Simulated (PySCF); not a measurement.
**GeH2 (SMILES [H][Ge][H]) at CCSDT/STO-3G**

What is the energy change on altering one bond length of GeH2 at CCSDT/STO-3G? 

The calculation is run with PySCF 2.14.0.

13 further runs of the same task are left out: 1 that didn't finish, 12 set aside as unsound or not needed.

**1. The system as given**

GeH2 has 3 atoms, charge 0, and is taken as a singlet. As SMILES, `[H][Ge][H]`. Geometry: a GFN2-xTB relaxation, a rough one for these elements and not checked as a minimum.

Bond lengths: Ge1–H2 1.609 Å, Ge1–H3 1.607 Å. Angles: H2–Ge1–H3 86.5°.

**2. The energy at CCSDT/STO-3G**

input.py

```python
# GeH2
from pyscf import gto, scf, cc

molecule = gto.M(
    atom=[
    ('Ge', (0.004590, -0.009050, -0.781020)),
    ('H', (1.098840, -0.017820, 0.398440)),
    ('H', (-1.103430, 0.026870, 0.382580)),
],
    basis='sto-3g',
    verbose=3,
    max_memory=1860,
)

mf = scf.RHF(molecule)
mf.conv_tol = 1e-10
mf.kernel()
if not mf.converged:
    mf = mf.newton().run(mf.mo_coeff, mf.mo_occ)

mycc = cc.CCSDT(mf, frozen=9)
mycc.kernel()
energy = mycc.e_tot
print(f'total energy: {energy:.8f} hartree')
```

Started as:

```sh
$ OMP_NUM_THREADS=1 python input.py
```

Standard output:

```text
converged SCF energy = -2052.81779585146
_make_eris_incore_RCCSDT

WARN: A large `blksize` is being used, which may cause large memory consumption
      for storing contraction intermediates. If memory is sufficient, consider using
      `pyscf.cc.rccsdt_highm.RCCSDT` instead.

RCCSDT converged
E(RCCSDT) = -2052.871844799119   E_corr = -0.05404894765929965
E_corr(same-spin) = -0.000221867662428286
E_corr(oppo-spin) = -0.0538270799968714
total energy: -2052.87184480 hartree
```

It took 0.72 s on 1 thread of Arm Neoverse V2, shared host; peak memory 0.1 GiB.

**3. The distorted shape at the same level**

input.xyz

```xyz
3
GeH2
Ge     0.558572    -0.027009    -1.362791
H      1.652822    -0.035779    -0.183331
H     -1.103430     0.026870     0.382580
```

calc.py

```python
from pyscf import gto, cc

system = gto.Mole()
system.atom = 'input.xyz'
system.max_memory = 1860
system.verbose = 4
system.basis = 'sto-3g'
system.build()

mf = system.RHF()
mf.conv_tol = 1e-10
mf.kernel()
if not mf.converged:
    mf = mf.newton().run(mf.mo_coeff, mf.mo_occ)

mycc = cc.CCSDT(mf, frozen=9)
mycc.kernel()
e_tot = mycc.e_tot
print('Final energy', e_tot)
```

Started as:

```sh
$ OMP_NUM_THREADS=1 python calc.py
```

Standard output:

```text
PySCF version 2.14.0

[INPUT] num. atoms = 3
[INPUT] num. electrons = 34
[INPUT] charge = 0
[INPUT] spin (= nelec alpha-beta = 2S) = 0
[INPUT] symmetry False subgroup None
[INPUT] Mole.unit = angstrom
[INPUT] Symbol           X                Y                Z      unit          X                Y                Z       unit  Magmom
[INPUT]  1 Ge     0.558572000000  -0.027009000000  -1.362791000000 AA    1.055548100851  -0.051039612898  -2.575301755022 Bohr   0.0
[INPUT]  2 H      1.652822000000  -0.035779000000  -0.183331000000 AA    3.123380912656  -0.067612511011  -0.346445380143 Bohr   0.0
[INPUT]  3 H     -1.103430000000   0.026870000000   0.382580000000 AA   -2.085180497629   0.050776940967   0.722971420736 Bohr   0.0

nuclear repulsion = 17.7373462411847
number of shells = 10
number of NR pGTOs = 60
number of NR cGTOs = 20
basis = sto-3g
ecp = {}

******** <class 'pyscf.scf.hf.RHF'> ********
method = RHF
initial guess = minao
damping factor = 0
level_shift factor = 0
DIIS = <class 'pyscf.scf.diis.CDIIS'>
diis_start_cycle = 1
diis_space = 8
diis_damp = 0
SCF conv_tol = 1e-10
SCF conv_tol_grad = None
SCF max_cycles = 50
direct_scf = True
direct_scf_tol = 1e-13
Set gradient conv threshold to 1e-05
Initial guess from minao.
init E= -2049.58274869079
  HOMO = -0.34651911769922  LUMO = -0.244066545212284  gap/eV = 2.78788
cycle= 1 E= -2052.63773938516  delta_E= -3.05  |g|= 0.292  |ddm|= 1.87
  HOMO = -0.19177993058633  LUMO = 0.209311827066255  gap/eV = 10.91426
cycle= 2 E= -2052.66978797749  delta_E= -0.032  |g|= 0.0533  |ddm|= 0.596
  HOMO = -0.189348745330731  LUMO = 0.149162085890954  gap/eV = 9.21135
cycle= 3 E= -2052.67227512261  delta_E= -0.00249  |g|= 0.0133  |ddm|= 0.175
  HOMO = -0.196416764164071  LUMO = 0.156957457650711  gap/eV = 9.61580
cycle= 4 E= -2052.67241698005  delta_E= -0.000142  |g|= 0.00331  |ddm|= 0.0345
  HOMO = -0.196627387441022  LUMO = 0.156126686754495  gap/eV = 9.59893
cycle= 5 E= -2052.67242915  delta_E= -1.22e-05  |g|= 0.000545  |ddm|= 0.0134
  HOMO = -0.196640331506127  LUMO = 0.156171101428542  gap/eV = 9.60049
cycle= 6 E= -2052.67242952865  delta_E= -3.79e-07  |g|= 0.000136  |ddm|= 0.00209
  HOMO = -0.196648419696804  LUMO = 0.156174576600403  gap/eV = 9.60080
cycle= 7 E= -2052.67242955502  delta_E= -2.64e-08  |g|= 5.3e-05  |ddm|= 0.000456
  HOMO = -0.196649824268615  LUMO = 0.156173574889329  gap/eV = 9.60081
cycle= 8 E= -2052.67242955978  delta_E= -4.76e-09  |g|= 1.1e-05  |ddm|= 0.000247
  HOMO = -0.196647912884204  LUMO = 0.15617336895679  gap/eV = 9.60076
cycle= 9 E= -2052.67242955996  delta_E= -1.86e-10  |g|= 1.13e-06  |ddm|= 5.26e-05
  HOMO = -0.196648189619253  LUMO = 0.156173463471788  gap/eV = 9.60077
cycle= 10 E= -2052.67242955996  delta_E= -1.82e-12  |g|= 2.6e-07  |ddm|= 3.94e-06
  HOMO = -0.196648172722014  LUMO = 0.156173463013228  gap/eV = 9.60077
Extra cycle  E= -2052.67242955997  delta_E= -1.82e-12  |g|= 1.17e-07  |ddm|= 5.81e-07
converged SCF energy = -2052.67242955997

******** <class 'pyscf.cc.rccsdt.RCCSDT'> ********
RCCSDT nocc = 8, nmo = 11
Allocating only the i<=j<=k part of the T3 amplitude in memory
frozen orbitals 9
max_cycle = 50
conv_tol = 1e-07
conv_tol_normt = 1e-06
diis with the T3 amplitude
diis_space = 6
diis_start_cycle = 0
diis_start_energy_diff = 1e+09
einsum_backend: numpy
_make_eris_incore_RCCSDT
blksize  8    blksize_oovv  4    blksize_oooo  4    blksize_vvvv  1

WARN: A large `blksize` is being used, which may cause large memory consumption
      for storing contraction intermediates. If memory is sufficient, consider using
      `pyscf.cc.rccsdt_highm.RCCSDT` instead.

Approximate memory usage estimate
    T3 memory                25.3 KB
    R3 memory                25.3 KB
    Symmetrized T3 memory    15.2 KB
    ERIs memory               114 KB
    T1-ERIs memory            114 KB
    Intermediates memory      114 KB
    Block workspace          40.5 KB
    T3 einsum buffer         40.5 KB
Total estimated memory        490 KB
Init t2, MP2 energy = -2052.730557131879  E_corr(MP2) -0.058127571912
Init E_corr(RCCSDT) = -0.0581275719123931
cycle =  1  E_corr(RCCSDT) = -0.081095040160  dE = -2.296746824748e-02  norm(d tamps) = 1.08277559e-01
cycle =  2  E_corr(RCCSDT) = -0.091644610140  dE = -1.054956998054e-02  norm(d tamps) = 5.44866283e-02
cycle =  3  E_corr(RCCSDT) = -0.101508060872  dE = -9.863450731948e-03  norm(d tamps) = 2.76378749e-02
cycle =  4  E_corr(RCCSDT) = -0.101261312819  dE =  2.467480535979e-04  norm(d tamps) = 3.77288631e-03
cycle =  5  E_corr(RCCSDT) = -0.101209090701  dE =  5.222211798298e-05  norm(d tamps) = 2.11865757e-03
cycle =  6  E_corr(RCCSDT) = -0.101315257239  dE = -1.061665383787e-04  norm(d tamps) = 7.48080783e-04
cycle =  7  E_corr(RCCSDT) = -0.101316251232  dE = -9.939932779229e-07  norm(d tamps) = 3.09594895e-04
cycle =  8  E_corr(RCCSDT) = -0.101300403691  dE =  1.584754120036e-05  norm(d tamps) = 1.54629407e-04
cycle =  9  E_corr(RCCSDT) = -0.101298864094  dE =  1.539597518738e-06  norm(d tamps) = 8.03200100e-05
cycle = 10  E_corr(RCCSDT) = -0.101298227021  dE =  6.370726066129e-07  norm(d tamps) = 4.46019655e-05
cycle = 11  E_corr(RCCSDT) = -0.101299604978  dE = -1.377957267359e-06  norm(d tamps) = 1.96421489e-05
cycle = 12  E_corr(RCCSDT) = -0.101299955515  dE = -3.505368029177e-07  norm(d tamps) = 7.74163270e-06
cycle = 13  E_corr(RCCSDT) = -0.101299925833  dE =  2.968242447665e-08  norm(d tamps) = 4.58456796e-06
cycle = 14  E_corr(RCCSDT) = -0.101299928267  dE = -2.434676238394e-09  norm(d tamps) = 1.95935417e-06
cycle = 15  E_corr(RCCSDT) = -0.101299865458  dE =  6.280971541484e-08  norm(d tamps) = 9.04631696e-07
RCCSDT converged
E(RCCSDT) = -2052.773729425424   E_corr = -0.1012998654577166
E_corr(same-spin) = -0.000243631702624339
E_corr(oppo-spin) = -0.101056233755092
Final energy -2052.7737294254243
```

It took 0.8 s on 1 thread of Arm Neoverse V2, shared host; peak memory 0.12 GiB.

**4. Summary of results**

Level: CCSDT/STO-3G, 9 core orbitals frozen.

| quantity | value |
| --- | --- |
| first shape: total energy | -2052.87184 Eh |
| first shape: dipole moment (Hartree–Fock density) | 0.16 D |
| first shape: HOMO energy (Hartree–Fock orbitals) | -6.47 eV |
| first shape: LUMO energy (Hartree–Fock orbitals) | 4.69 eV |
| first shape: HOMO–LUMO gap (Hartree–Fock orbitals) | 11.16 eV |
| first shape: correlation energy (9 core orbitals frozen) | -54.0 mEh |
| first shape: T1 diagnostic | 0.006 |
| distorted shape: total energy | -2052.77373 Eh |
| distorted shape: dipole moment (Hartree–Fock density) | 1.72 D |
| distorted shape: HOMO energy (Hartree–Fock orbitals) | -5.35 eV |
| distorted shape: LUMO energy (Hartree–Fock orbitals) | 4.25 eV |
| distorted shape: HOMO–LUMO gap (Hartree–Fock orbitals) | 9.60 eV |
| distorted shape: correlation energy (9 core orbitals frozen) | -101.3 mEh |
| distorted shape: T1 diagnostic | 0.018 |
| energy change with the Ge1–H3 bond stretched from 1.607 to 2.411 Å | 2.670 eV |

What this shows: With the Ge1–H3 bond stretched from 1.607 to 2.411 Å the energy rises by 2.67 eV (258 kJ/mol). The first shape isn't relaxed at this level, so the change isn't measured from a minimum. The minimal basis adds a large error of its own. Mulliken charges (first shape) of the mean-field density run from -0.19 on H2 to +0.37 on Ge1; they depend strongly on the basis.
